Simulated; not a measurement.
# WF2: magnetic order and moments, part 2 of 3

The task, for WF2: test the held total moment.

DFT PBEsol, scalar-relativistic, plane waves, PAW. The steps go on from the part before.

### 6 Held total moment: 2 μB

The input, input.yaml:

```yaml
crystal:
  lattice:
    - [5.4382448713, 0.0, 0.0]
    - [0.0, 5.4382448713, 0.0]
    - [0.0, 0.0, 2.6333749401]
  atoms:
    - { symbol: W, position: [0.0, 0.0, 0.0] }
    - { symbol: W, position: [0.5, 0.5, 0.5] }
    - { symbol: F, position: [0.2783836548, 0.2783836548, 0.0] }
    - { symbol: F, position: [0.7216163452, 0.7216163452, 0.0] }
    - { symbol: F, position: [0.7783836548, 0.2216163452, 0.5] }
    - { symbol: F, position: [0.2216163452, 0.7783836548, 0.5] }
basis:
  ecutwfc: 420
kpoints:
  mp_grid: { grid: [8, 8, 14] }
hamiltonian:
  xc: pbesol
scf:
  occupations: { method: gaussian, width: 0.1 }
  lower_state_search: "off"
output:
  forces: true
  stress: true
  eigenvalues: true
magnetization:
  spin_polarized: true
  initial_magnetization: 2.0
  spin_locking: { lock_magnetization: hard }
```

Command:

```bash
$ dft run input.yaml --threads 1 --pin off --max-ram 2560MiB --backend cpu --events-out ev --progress --plain --runs-dir out
```

The log of the run:

```text
Warning: output.stress: scf.convergence.dr2_threshold = 1e-7 eV (the SCF's general default) is looser than the 6e-10 eV advised for a printed stress (1e-10 eV for each atom of the cell: 6). What an SCF threshold leaves in a stress goes as its square root, and in the free energy as the threshold itself, and one threshold admits the most on a small cell: of the crystals measured, under no hybrid functional and no lock of the moments, on runs that ended without the residual-converged pass, on stresses that held no estimate of that error, the worst erred by over 100 MPa in a component at 1e-7 eV an atom and by under 5 at 1e-10. Set scf.convergence.dr2_threshold to 6e-10 eV or tighter. The threshold is an SCF's pass mark: one that does not reach it within its budget of iterations ends unconverged, or closes short of it on a stop that the run arms, and scf.convergence.dr2_threshold's page says what that costs each kind of run
Warning: RAYON_NUM_THREADS=1 ignored (pool sized by the plan → 1); use --threads N
Engine: dft, aarch64-unknown-linux-gnu
Pseudopotentials: kind: paw
Pseudopotential: W, paw, valence charge 14, recommended cutoff 420 eV (normal), W.paw
Pseudopotential: F, paw, valence charge 7, recommended cutoff 420 eV (normal), F.paw
Functional definition: PBEsol
  exchange = pbesol_x
  correlation = pbesol_c
Crystal: 6 atoms, lattice volume = 77.881 Å³
Basis set: ecut = 420 eV, 1533 PW (Γ), exchange–correlation on 80×80×36 points (8 copies of the dense FFT grid, shifted against one another)
Bands: 35, of which v1, the nominal top of the filled ones, is band 28 counted from 1 (27 counted from 0)
Symmetry: 16 space group operations
Space group: P42/mnm (ITA 136), of the structure as read, at distance tolerance 4.3e-5 Å
Magnetic group: BNS 136.495 (UNI 1155), of the structure as read, at distance tolerance 4.3e-5 Å
k-points: 120 of 896
Non-local potential: W, projectors of the file, l = 0: 3, l = 1: 2, l = 2: 2, l = 3: 1
Non-local potential: F, projectors of the file, l = 0: 2, l = 1: 2, l = 2: 1
PAW form: soft (Blöchl's): semilocal exchange-correlation on the pseudo side does not see the compensation charge
PAW frozen core: W, regenerated for the run's functional, and the local potential with it (the file was generated under x = pbe(κ = 0.804, μ = 0.2195149727645171), c = pbe(β = 0.06672455060314922))
PAW frozen core: F, regenerated for the run's functional, and the local potential with it (the file was generated under x = pbe(κ = 0.804, μ = 0.2195149727645171), c = pbe(β = 0.06672455060314922))
PAW one-centre angular grid: W, 590 points (default); XC on 64 Gauss nodes
PAW one-centre angular grid: F, 110 points (default); XC on 64 Gauss nodes
Initial density: superposition of atomic densities (chi_scale 0.1, normalization cell, long waves kept (reshape's long-wave potential 0.01 eV rms))
Starting moments: Σ|m| = 2 μB on 6 of 6 sites
Initial wavefunctions: pseudopotential atomic-orbital guess
Functional: x = pbesol(κ = 0.804, μ = 0.12345679012345678), c = pbesol(β = 0.046)
SCF iter   1: F=—  HF=-23715.205922 eV  |F-HF|=—  |Δ(HF+E_count)|=         —  Δρ=1.10e-1 (↑1.10e-1 ↓7.07e-2)  dr2=2.68e1  dr2_m=4.33e-1  M=2.000 μB ∫|m|=2.006 μB  β_m=0.30  ethr=3.10e-3  ⟨swp⟩=5.8  Hψ=35835  notcnv=0
preconditioner: auto → Kerker (q_TF=auto, 2.582 Å⁻¹)  [metal: Δε(μ)=0.002 eV  Ē_g=11.007 eV  σ=0.100 eV  W_gap=0.01  n_scr=14 (ndim 8)  ℏωp=26.6 eV  f_vac=0.073  D(μ)=3.92/eV (n_scr^D=38)]
spin=Collinear: Kerker preconditioning applied to the charge; magnetization (m = ρ↑ − ρ↓) channel mixes plain (no charge-response kernel on spin).
SCF iter   2: F=—  HF=-23710.772327 eV  |F-HF|=—  |Δ(HF+E_count)|=    4.43e0  Δρ=5.35e-2 (↑5.35e-2 ↓3.04e-2)  dr2=6.55e0  dr2_m=3.30e-1  M=2.000 μB ∫|m|=2.007 μB  β_m=0.40  ethr=3.10e-3  ⟨swp⟩=3.0  Hψ=17438  notcnv=0  defer=288
SCF iter   3: F=—  HF=-23709.488815 eV  |F-HF|=—  |Δ(HF+E_count)|=    1.28e0  Δρ=2.37e-2 (↑2.37e-2 ↓2.04e-2)  dr2=1.83e0  dr2_m=9.93e-2  M=2.000 μB ∫|m|=2.006 μB  β_m=0.64  ethr=3.10e-3  ⟨swp⟩=2.6  Hψ=14530  notcnv=0  defer=299
SCF iter   4: F=—  HF=-23708.911123 eV  |F-HF|=—  |Δ(HF+E_count)|=   5.78e-1  Δρ=7.29e-3 (↑7.29e-3 ↓5.56e-3)  dr2=1.22e-1  dr2_m=3.69e-3  M=2.000 μB ∫|m|=2.025 μB  β_m=0.82  ethr=3.10e-3  ⟨swp⟩=3.0  Hψ=15463  notcnv=0  defer=312
SCF iter   5: F=—  HF=-23708.912871 eV  |F-HF|=—  |Δ(HF+E_count)|=   1.75e-3  Δρ=2.47e-3 (↑2.47e-3 ↓1.96e-3)  dr2=3.78e-2  dr2_m=1.53e-4  M=2.000 μB ∫|m|=2.024 μB  β_m=0.91  ethr=2.17e-4  ⟨swp⟩=3.0  Hψ=17513  notcnv=0  defer=287
SCF iter   6: F=—  HF=-23708.912002 eV  |F-HF|=—  |Δ(HF+E_count)|=   8.68e-4  Δρ=1.08e-3 (↑8.85e-4 ↓1.08e-3)  dr2=3.20e-3  dr2_m=1.22e-4  M=2.000 μB ∫|m|=2.026 μB  β_m=0.96  ethr=6.75e-5  ⟨swp⟩=2.3  Hψ=10916  notcnv=0  defer=287
SCF iter   7: F=—  HF=-23708.915809 eV  |F-HF|=—  |Δ(HF+E_count)|=   3.81e-3  Δρ=2.11e-4 (↑2.11e-4 ↓1.92e-4)  dr2=1.65e-4  dr2_m=1.45e-6  M=2.000 μB ∫|m|=2.025 μB  β_m=0.98  ethr=5.71e-6  ⟨swp⟩=2.1  Hψ=11924  notcnv=0  defer=287
SCF iter   8: F=—  HF=-23708.916242 eV  |F-HF|=—  |Δ(HF+E_count)|=   4.33e-4  Δρ=6.07e-5 (↑5.44e-5 ↓6.07e-5)  dr2=8.19e-6  dr2_m=1.63e-7  M=2.000 μB ∫|m|=2.024 μB  β_m=0.99  ethr=2.94e-7  ⟨swp⟩=2.1  Hψ=12873  notcnv=0  defer=287
SCF iter   9: F=—  HF=-23708.916259 eV  |F-HF|=—  |Δ(HF+E_count)|=   1.76e-5  Δρ=1.18e-5 (↑7.64e-6 ↓1.18e-5)  dr2=2.27e-7  dr2_m=1.62e-8  M=2.000 μB ∫|m|=2.024 μB  β_m=0.99  ethr=1.46e-8  ⟨swp⟩=2.1  Hψ=12523  notcnv=0  defer=287
SCF iter  10: F=-23708.916260 eV  HF=-23708.916260 eV  |F-HF|=3.25e-9  |Δ(HF+E_count)|=   4.21e-7  Δρ=1.96e-6 (↑1.96e-6 ↓1.32e-6)  dr2=3.19e-9  dr2_m=6.75e-10  M=2.000 μB ∫|m|=2.024 μB  ethr=1.79e-10  ⟨swp⟩=10.6  Hψ=37472  notcnv=0
SCF 1 converged in 10 iterations: F = -23708.916260 eV  dr2 = 3.19e-9
SCF converged after 10 iterations
Stability checked in part: among states of this total moment the steps that led to this state did not find it unstable. No probe was made; neither looks for a lower state of another moment (fixed_total_moment; see scf.lower_state_search)
Magnetization: 2.0000 μB (29.0000 up, 27.0000 down)
Absolute magnetization: 2.0280 μB (∫|ρ↑−ρ↓|, with the PAW one-centre terms)
Spin contamination: 0.0047 ħ² per cell (⟨S²⟩ above its minimum at these occupations)
Per-site moments (μB) at R_I (Å): [(0.49502843893461035, 0.8831641710140958), (0.4950284389346103, 0.883164171014096), (0.043750158759681745, 0.8831641710140958), (0.04375015875968172, 0.883164171014096), (0.043750158759681745, 0.883164171014096), (0.043750158759681704, 0.883164171014096)]
Free energy (F): -23708.916260 eV
Harris-Foulkes:  -23708.916260 eV  (|F-HF|=3.25e-9)
Internal energy: -23708.896799 eV  (E = F + TS)
E sigma→0 (E₀):  -23708.906530 eV
Entropy (-TS):   -0.019460 eV (-3.243 meV/atom)
Fermi energy:    12.989719 (↑ 13.059333, ↓ 12.920104) eV
--- Per-component energies (eV) ---
  E_band       = -505.184045
  E_kinetic    = 1731.117959
  E_local      = -4410.368309  (includes V_loc(G=0)·N_el)
  E_nonlocal   = 308.896971
  E_hartree    = 1631.303934
  E_xc         = -839.920675
  E_vxc        = -876.570524  (∫ρ·V_xc dr)
  E_paw        = -17649.318067  (= ΣΔE_a)
  E_vpaw       = -520.874610  (= ΣTr[D̂ρ^β])
  E_aug_tail   = 0.007933  (compensation charges beyond the density's cutoff)
  E_ewald      = -4481.229901
  E_core_change = 0.613355  (= ΣΔE_core)
  E_smearing   = -0.019460  (= −TS)
  E_closure    = 0.000000  (closes the sum)
  Σ components = -23708.916260   (vs F -23708.916260, Δ=0.00e0)
--- Forces (eV/Å), atoms counted from 1 ---
  atom   1  W     -0.00000000    -0.00000000     0.00000000
  atom   2  W     -0.00000000     0.00000000     0.00000000
  atom   3  F     -0.23018746    -0.23018746     0.00000000
  atom   4  F      0.23018746     0.23018746     0.00000000
  atom   5  F     -0.23018746     0.23018746     0.00000000
  atom   6  F      0.23018746    -0.23018746     0.00000000
  max |Σ_I F_I| component: 5.55e-17 eV/Å
--- Stress (GPa, compression-positive) ---
        4.173171       0.000000       0.000000
        0.000000       4.173171       0.000000
        0.000000       0.000000       0.825059
  P = ⅓ Tr σ = 3.0571 GPa (30.571 kbar)
--- Band table (eV; the first three rows and the last of 240) ---
  k-point 0 ↑: bands = ["-62.5330", "-62.5319", "-27.2972", "-27.2972", "-26.9433", "-26.9433", "-26.0437", "-26.0376", "-14.8739", "-14.5305", "-14.1668", "-14.1668", "1.1569", "1.9341", "2.5974", "3.3726", "3.3726", "4.6105", "4.6105", "4.7237", "4.7237", "5.1243", "5.2474", "5.3703", "8.3210", "8.4092", "11.0246", "11.9965", "12.9423", "13.2069", "14.2165", "14.2165", "15.5077", "15.5077", "15.9406"]
  k-point 1 ↑: bands = ["-62.5282", "-62.5271", "-27.2856", "-27.2856", "-26.9365", "-26.9365", "-26.1145", "-26.1090", "-14.8383", "-14.5045", "-14.1680", "-14.1680", "1.2504", "1.9957", "2.6533", "3.2929", "3.2929", "4.5667", "4.5667", "4.7287", "4.7287", "4.9356", "5.1735", "5.2514", "8.5829", "8.6819", "11.0468", "12.2017", "12.9181", "13.3106", "13.7895", "13.7895", "15.3834", "15.3834", "15.9470"]
  k-point 2 ↑: bands = ["-62.5148", "-62.5138", "-27.2528", "-27.2528", "-26.9173", "-26.9173", "-26.3095", "-26.3053", "-14.7386", "-14.4322", "-14.1718", "-14.1718", "1.5027", "2.1571", "2.8171", "3.0858", "3.0858", "4.4578", "4.4756", "4.4756", "4.6702", "4.6906", "4.6906", "5.2572", "9.3572", "9.4615", "11.1116", "12.7389", "12.8456", "12.9348", "12.9348", "13.5789", "15.0862", "15.0862", "15.9690"]
  k-point 119 ↓: bands = ["-62.0777", "-62.0777", "-27.1111", "-27.1111", "-26.4643", "-26.4643", "-26.2206", "-26.2206", "-14.1354", "-14.1354", "-14.0023", "-14.0023", "2.3239", "2.3239", "2.6595", "2.6595", "2.8684", "2.8684", "3.1396", "3.1396", "4.9592", "4.9592", "5.0102", "5.0102", "10.7544", "10.7544", "13.0340", "13.0340", "14.3135", "14.3135", "15.2100", "15.2100", "16.1621", "16.1621", "19.1885"]
```

It took 91 s on 1 thread of Arm Neoverse N1, shared host; peak memory 0.64 GiB.

Result: -3951.4844 eV/atom at zero smearing, pressure 3.06 GPa, largest force 0.326 eV/Å and no gap on the mesh. Site moments in spheres: W +0.50 (×2) μB; cell moment 2.00 μB.

### 7 Held total moment set to 2.5 μB

input.yaml: that of step 6 with these lines changed.

```diff
@@ -27,3 +27,3 @@
   spin_polarized: true
-  initial_magnetization: 2.0
+  initial_magnetization: 2.5
   spin_locking: { lock_magnetization: hard }
```

Command:

```bash
$ dft run input.yaml --threads 1 --pin off --max-ram 2560MiB --backend cpu --events-out ev --progress --plain --runs-dir out
```

The log of the run:

```text
Warning: output.stress: scf.convergence.dr2_threshold = 1e-7 eV (the SCF's general default) is looser than the 6e-10 eV advised for a printed stress (1e-10 eV for each atom of the cell: 6). What an SCF threshold leaves in a stress goes as its square root, and in the free energy as the threshold itself, and one threshold admits the most on a small cell: of the crystals measured, under no hybrid functional and no lock of the moments, on runs that ended without the residual-converged pass, on stresses that held no estimate of that error, the worst erred by over 100 MPa in a component at 1e-7 eV an atom and by under 5 at 1e-10. Set scf.convergence.dr2_threshold to 6e-10 eV or tighter. The threshold is an SCF's pass mark: one that does not reach it within its budget of iterations ends unconverged, or closes short of it on a stop that the run arms, and scf.convergence.dr2_threshold's page says what that costs each kind of run
Warning: RAYON_NUM_THREADS=1 ignored (pool sized by the plan → 1); use --threads N
[... 7 set-up lines as earlier in the session ...]
Crystal: 6 atoms, lattice volume = 77.881 Å³
Basis set: ecut = 420 eV, 1533 PW (Γ), exchange–correlation on 80×80×36 points (8 copies of the dense FFT grid, shifted against one another)
Bands: 36, of which v1, the nominal top of the filled ones, is band 28 counted from 1 (27 counted from 0)
[... 2 set-up lines as earlier in the session ...]
Magnetic group: BNS 136.495 (UNI 1155), of the structure as read, at distance tolerance 4.3e-5 Å
k-points: 120 of 896
[... 8 set-up lines as earlier in the session ...]
Starting moments: Σ|m| = 2.5 μB on 6 of 6 sites
[... 2 set-up lines as earlier in the session ...]
SCF iter   1: F=—  HF=-23715.017513 eV  |F-HF|=—  |Δ(HF+E_count)|=         —  Δρ=1.15e-1 (↑1.15e-1 ↓6.67e-2)  dr2=2.70e1  dr2_m=6.81e-1  M=2.500 μB ∫|m|=2.508 μB  β_m=0.30  ethr=3.10e-3  ⟨swp⟩=5.7  Hψ=36572  notcnv=0
preconditioner: auto → Kerker (q_TF=auto, 2.582 Å⁻¹)  [metal: Δε(μ)=0.024 eV  Ē_g=11.315 eV  σ=0.100 eV  W_gap=0.14  n_scr=14 (ndim 8)  ℏωp=26.6 eV  f_vac=0.073  D(μ)=2.64/eV (n_scr^D=14)]
spin=Collinear: Kerker preconditioning applied to the charge; magnetization (m = ρ↑ − ρ↓) channel mixes plain (no charge-response kernel on spin).
SCF iter   2: F=—  HF=-23710.641332 eV  |F-HF|=—  |Δ(HF+E_count)|=    4.38e0  Δρ=5.72e-2 (↑5.72e-2 ↓3.12e-2)  dr2=6.66e0  dr2_m=5.05e-1  M=2.500 μB ∫|m|=2.508 μB  β_m=0.41  ethr=3.10e-3  ⟨swp⟩=2.9  Hψ=17842  notcnv=0  defer=383
SCF iter   3: F=—  HF=-23709.423397 eV  |F-HF|=—  |Δ(HF+E_count)|=    1.22e0  Δρ=2.46e-2 (↑2.46e-2 ↓2.18e-2)  dr2=1.84e0  dr2_m=1.46e-1  M=2.500 μB ∫|m|=2.506 μB  β_m=0.63  ethr=3.10e-3  ⟨swp⟩=2.6  Hψ=14744  notcnv=0  defer=401
SCF iter   4: F=—  HF=-23708.859165 eV  |F-HF|=—  |Δ(HF+E_count)|=   5.64e-1  Δρ=7.45e-3 (↑7.45e-3 ↓5.68e-3)  dr2=1.29e-1  dr2_m=6.01e-3  M=2.500 μB ∫|m|=2.526 μB  β_m=0.82  ethr=3.10e-3  ⟨swp⟩=2.8  Hψ=15708  notcnv=0  defer=440
SCF iter   5: F=—  HF=-23708.858377 eV  |F-HF|=—  |Δ(HF+E_count)|=   7.88e-4  Δρ=2.43e-3 (↑2.43e-3 ↓1.98e-3)  dr2=3.18e-2  dr2_m=2.22e-4  M=2.500 μB ∫|m|=2.524 μB  β_m=0.87  ethr=2.30e-4  ⟨swp⟩=3.0  Hψ=17986  notcnv=0  defer=429
SCF iter   6: F=—  HF=-23708.859151 eV  |F-HF|=—  |Δ(HF+E_count)|=   7.74e-4  Δρ=1.21e-3 (↑1.02e-3 ↓1.21e-3)  dr2=5.77e-3  dr2_m=1.19e-4  M=2.500 μB ∫|m|=2.525 μB  β_m=0.93  ethr=5.68e-5  ⟨swp⟩=1.8  Hψ=8785  notcnv=0  defer=429
SCF iter   7: F=—  HF=-23708.863798 eV  |F-HF|=—  |Δ(HF+E_count)|=   4.65e-3  Δρ=2.87e-4 (↑2.87e-4 ↓2.42e-4)  dr2=2.58e-4  dr2_m=8.72e-6  M=2.500 μB ∫|m|=2.523 μB  β_m=0.97  ethr=1.03e-5  ⟨swp⟩=2.1  Hψ=11483  notcnv=0  defer=429
SCF iter   8: F=—  HF=-23708.864364 eV  |F-HF|=—  |Δ(HF+E_count)|=   5.66e-4  Δρ=5.68e-5 (↑5.68e-5 ↓5.44e-5)  dr2=8.94e-6  dr2_m=3.45e-7  M=2.500 μB ∫|m|=2.522 μB  β_m=0.98  ethr=4.61e-7  ⟨swp⟩=2.1  Hψ=12443  notcnv=0  defer=429
SCF iter   9: F=—  HF=-23708.864386 eV  |F-HF|=—  |Δ(HF+E_count)|=   2.22e-5  Δρ=1.46e-5 (↑1.07e-5 ↓1.46e-5)  dr2=3.08e-7  dr2_m=2.73e-8  M=2.500 μB ∫|m|=2.522 μB  β_m=0.99  ethr=1.60e-8  ⟨swp⟩=2.2  Hψ=13110  notcnv=0  defer=429
SCF iter  10: F=-23708.864387 eV  HF=-23708.864387 eV  |F-HF|=5.42e-9  |Δ(HF+E_count)|=   9.55e-7  Δρ=1.94e-6 (↑1.94e-6 ↓1.30e-6)  dr2=3.33e-9  dr2_m=5.78e-10  M=2.500 μB ∫|m|=2.522 μB  ethr=1.79e-10  ⟨swp⟩=11.2  Hψ=39429  notcnv=0
SCF 1 converged in 10 iterations: F = -23708.864387 eV  dr2 = 3.33e-9
SCF converged after 10 iterations
Stability checked in part: among states of this total moment the steps that led to this state did not find it unstable. No probe was made; neither looks for a lower state of another moment (fixed_total_moment; see scf.lower_state_search)
Magnetization: 2.5000 μB (29.2500 up, 26.7500 down)
Absolute magnetization: 2.5259 μB (∫|ρ↑−ρ↓|, with the PAW one-centre terms)
Spin contamination: 0.0050 ħ² per cell (⟨S²⟩ above its minimum at these occupations)
Per-site moments (μB) at R_I (Å): [(0.6162430233521116, 0.8831641710140958), (0.616243023352112, 0.883164171014096), (0.050977640181235365, 0.8831641710140958), (0.05097764018123549, 0.883164171014096), (0.05097764018123541, 0.883164171014096), (0.05097764018123546, 0.883164171014096)]
Free energy (F): -23708.864387 eV
Harris-Foulkes:  -23708.864387 eV  (|F-HF|=5.42e-9)
Internal energy: -23708.847670 eV  (E = F + TS)
E sigma→0 (E₀):  -23708.856029 eV
Entropy (-TS):   -0.016717 eV (-2.786 meV/atom)
Fermi energy:    12.985915 (↑ 13.128470, ↓ 12.843360) eV
--- Per-component energies (eV) ---
  E_band       = -504.764303
  E_kinetic    = 1731.616649
  E_local      = -4410.940826  (includes V_loc(G=0)·N_el)
  E_nonlocal   = 308.855827
  E_hartree    = 1631.782709
  E_xc         = -840.226268
  E_vxc        = -876.975770  (∫ρ·V_xc dr)
  E_paw        = -17649.327146  (= ΣΔE_a)
  E_vpaw       = -520.892701  (= ΣTr[D̂ρ^β])
  E_aug_tail   = 0.007931  (compensation charges beyond the density's cutoff)
  E_ewald      = -4481.229901
  E_core_change = 0.613355  (= ΣΔE_core)
  E_smearing   = -0.016717  (= −TS)
  E_closure    = -0.000000  (closes the sum)
  Σ components = -23708.864387   (vs F -23708.864387, Δ=0.00e0)
--- Forces (eV/Å), atoms counted from 1 ---
  atom   1  W     -0.00000000    -0.00000000     0.00000000
  atom   2  W     -0.00000000     0.00000000     0.00000000
  atom   3  F     -0.26687480    -0.26687480     0.00000000
  atom   4  F      0.26687480     0.26687480     0.00000000
  atom   5  F     -0.26687480     0.26687480     0.00000000
  atom   6  F      0.26687480    -0.26687480     0.00000000
  max |Σ_I F_I| component: 5.55e-17 eV/Å
--- Stress (GPa, compression-positive) ---
        5.612673       0.000000       0.000000
        0.000000       5.612673       0.000000
        0.000000       0.000000       1.652747
  P = ⅓ Tr σ = 4.2927 GPa (42.927 kbar)
--- Band table (eV; the first three rows and the last of 240) ---
  k-point 0 ↑: bands = ["-62.5712", "-62.5701", "-27.3786", "-27.3786", "-27.0197", "-27.0197", "-26.0441", "-26.0380", "-14.8708", "-14.5260", "-14.1631", "-14.1631", "1.1519", "1.9308", "2.5706", "3.3737", "3.3737", "4.6104", "4.6104", "4.7211", "4.7211", "5.1299", "5.2426", "5.3769", "8.3083", "8.3945", "10.9041", "11.9343", "12.8416", "13.1358", "14.1628", "14.1628", "15.4586", "15.4586", "15.8882", "17.6411"]
  k-point 1 ↑: bands = ["-62.5664", "-62.5653", "-27.3670", "-27.3670", "-27.0129", "-27.0129", "-26.1148", "-26.1093", "-14.8351", "-14.4999", "-14.1642", "-14.1642", "1.2455", "1.9923", "2.6269", "3.2936", "3.2936", "4.5656", "4.5656", "4.7270", "4.7270", "4.9395", "5.1784", "5.2468", "8.5699", "8.6679", "10.9259", "12.1410", "12.8171", "13.2398", "13.7382", "13.7382", "15.3351", "15.3351", "15.8947", "17.7914"]
  k-point 2 ↑: bands = ["-62.5530", "-62.5520", "-27.3344", "-27.3344", "-26.9938", "-26.9938", "-26.3098", "-26.3055", "-14.7351", "-14.4275", "-14.1678", "-14.1678", "1.4980", "2.1536", "2.7917", "3.0855", "3.0855", "4.4583", "4.4757", "4.4757", "4.6715", "4.6875", "4.6875", "5.2530", "9.3430", "9.4480", "10.9894", "12.6811", "12.7433", "12.8874", "12.8874", "13.5088", "15.0394", "15.0394", "15.9173", "17.8218"]
  k-point 119 ↓: bands = ["-62.0256", "-62.0256", "-27.0132", "-27.0132", "-26.4172", "-26.4172", "-26.1601", "-26.1601", "-14.1167", "-14.1167", "-13.9838", "-13.9838", "2.3490", "2.3490", "2.6917", "2.6917", "2.8919", "2.8919", "3.1651", "3.1651", "4.9787", "4.9787", "5.0280", "5.0280", "10.8457", "10.8457", "13.1470", "13.1470", "14.3944", "14.3944", "15.2565", "15.2565", "16.2581", "16.2581", "19.2557", "19.2557"]
```

Run time: 87 s. Hardware: 1 thread of Arm Neoverse N1, shared host; peak memory 0.65 GiB.

Read-out: -3951.4760 eV/atom at zero smearing, pressure 4.29 GPa, largest force 0.377 eV/Å and no gap on the mesh. Site moments in spheres: W +0.62 (×2), F +0.05 (×4) μB; cell moment 2.50 μB.

### 8 Held total moment set to 3 μB

input.yaml: that of step 7 with these lines changed.

```diff
@@ -27,3 +27,3 @@
   spin_polarized: true
-  initial_magnetization: 2.5
+  initial_magnetization: 3.0
   spin_locking: { lock_magnetization: hard }
```

Command:

```bash
$ dft run input.yaml --threads 1 --pin off --max-ram 2560MiB --backend cpu --events-out ev --progress --plain --runs-dir out
```

The log of the run, cut to the lines that bear on the results:

```text
[...]
SCF converged after 10 iterations
Stability checked in part: among states of this total moment the steps that led to this state did not find it unstable. No probe was made; neither looks for a lower state of another moment (fixed_total_moment; see scf.lower_state_search)
Magnetization: 3.0000 μB (29.5000 up, 26.5000 down)
Absolute magnetization: 3.0206 μB (∫|ρ↑−ρ↓|, with the PAW one-centre terms)
[...]
  atom   3  F     -0.28377603    -0.28377603     0.00000000
  atom   4  F      0.28377603     0.28377603     0.00000000
  atom   5  F     -0.28377603     0.28377603     0.00000000
  atom   6  F      0.28377603    -0.28377603     0.00000000
[...]
--- Stress (GPa, compression-positive) ---
        7.311583       0.000000       0.000000
        0.000000       7.311583       0.000000
        0.000000       0.000000       2.089224
  P = ⅓ Tr σ = 5.5708 GPa (55.708 kbar)
--- Band table (eV; the first three rows and the last of 240) ---
[...]
```

Wall time 85 s (1 thread of Arm Neoverse N1, shared host); peak memory 0.65 GiB.

Read-out: -3951.4608 eV/atom at zero smearing, pressure 5.57 GPa, largest force 0.401 eV/Å and no gap on the mesh. Site moments in spheres: W +0.74 (×2), F +0.06 (×4) μB; cell moment 3.00 μB.

[end of part 2 of 3]
